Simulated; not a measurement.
# AgPd: other elements on the same sites

Method: DFT PBE, scalar-relativistic, plane waves, PAW.

## (1) The system as given

Symmetry: P-6m2, No. 187, hexagonal system. The conventional cell has a = 2.841 Å, b = 2.841 Å, c = 4.707 Å, α = 90.00°, β = 90.00°, γ = 120.00°. Ag (site symmetry -6m2) is surrounded by 6 Ag at 2.84 Å and 6 Pd at 2.87 Å. Pd (site symmetry -6m2) has 6 Pd at 2.84 Å and 6 Ag at 2.87 Å as nearest neighbours.

As a file:

```cif
data_structure
_symmetry_space_group_name_H-M 'P-6m2'
_symmetry_Int_Tables_number 187
_cell_length_a 2.8411
_cell_length_b 2.8411
_cell_length_c 4.7075
_cell_angle_alpha 90.000
_cell_angle_beta 90.000
_cell_angle_gamma 120.000
_cell_volume 32.91
loop_
_atom_site_label
_atom_site_type_symbol
_atom_site_symmetry_multiplicity
_atom_site_Wyckoff_symbol
_atom_site_fract_x
_atom_site_fract_y
_atom_site_fract_z
_atom_site_occupancy
Ag1 Ag 1 b 0.00000 0.00000 0.50000 1
Pd1 Pd 1 e 0.66667 0.33333 0.00000 1
```

It goes back to a database entry, which need not be the stable form.

This cell was relaxed beforehand with the same method: volume 16.45 Å³/atom, gap on the mesh none (metal).

## (2) Ag → K: the starting cell

The start of KPd: fractional positions of relaxed AgPd, cell scaled by 1.137 to suit the new radii.

## (3) Probe: one point on a coarse mesh (KPd)

Input file input.yaml:

```yaml
crystal:
  lattice:
    - [3.2294085816, 0.0, 0.0]
    - [-1.6147042908, 2.7967498709, 0.0]
    - [0.0, 0.0, 5.3508162699]
  atoms:
    - { symbol: K, position: [0.0, 0.0, 0.5] }
    - { symbol: Pd, position: [0.6666666667, 0.3333333333, 0.0] }
basis:
  ecutwfc: 420
kpoints:
  mp_grid: { grid: [6, 6, 4] }
hamiltonian:
  xc: pbe
scf:
  occupations: { method: gaussian, width: 0.1 }
output:
  forces: true
  stress: true
  eigenvalues: true
```

**Question.** How long does this run take on 1 thread of an x86-64 CPU, shared host, and how much memory does it need?

About 1.7 s, with a peak of 0.34 GiB.
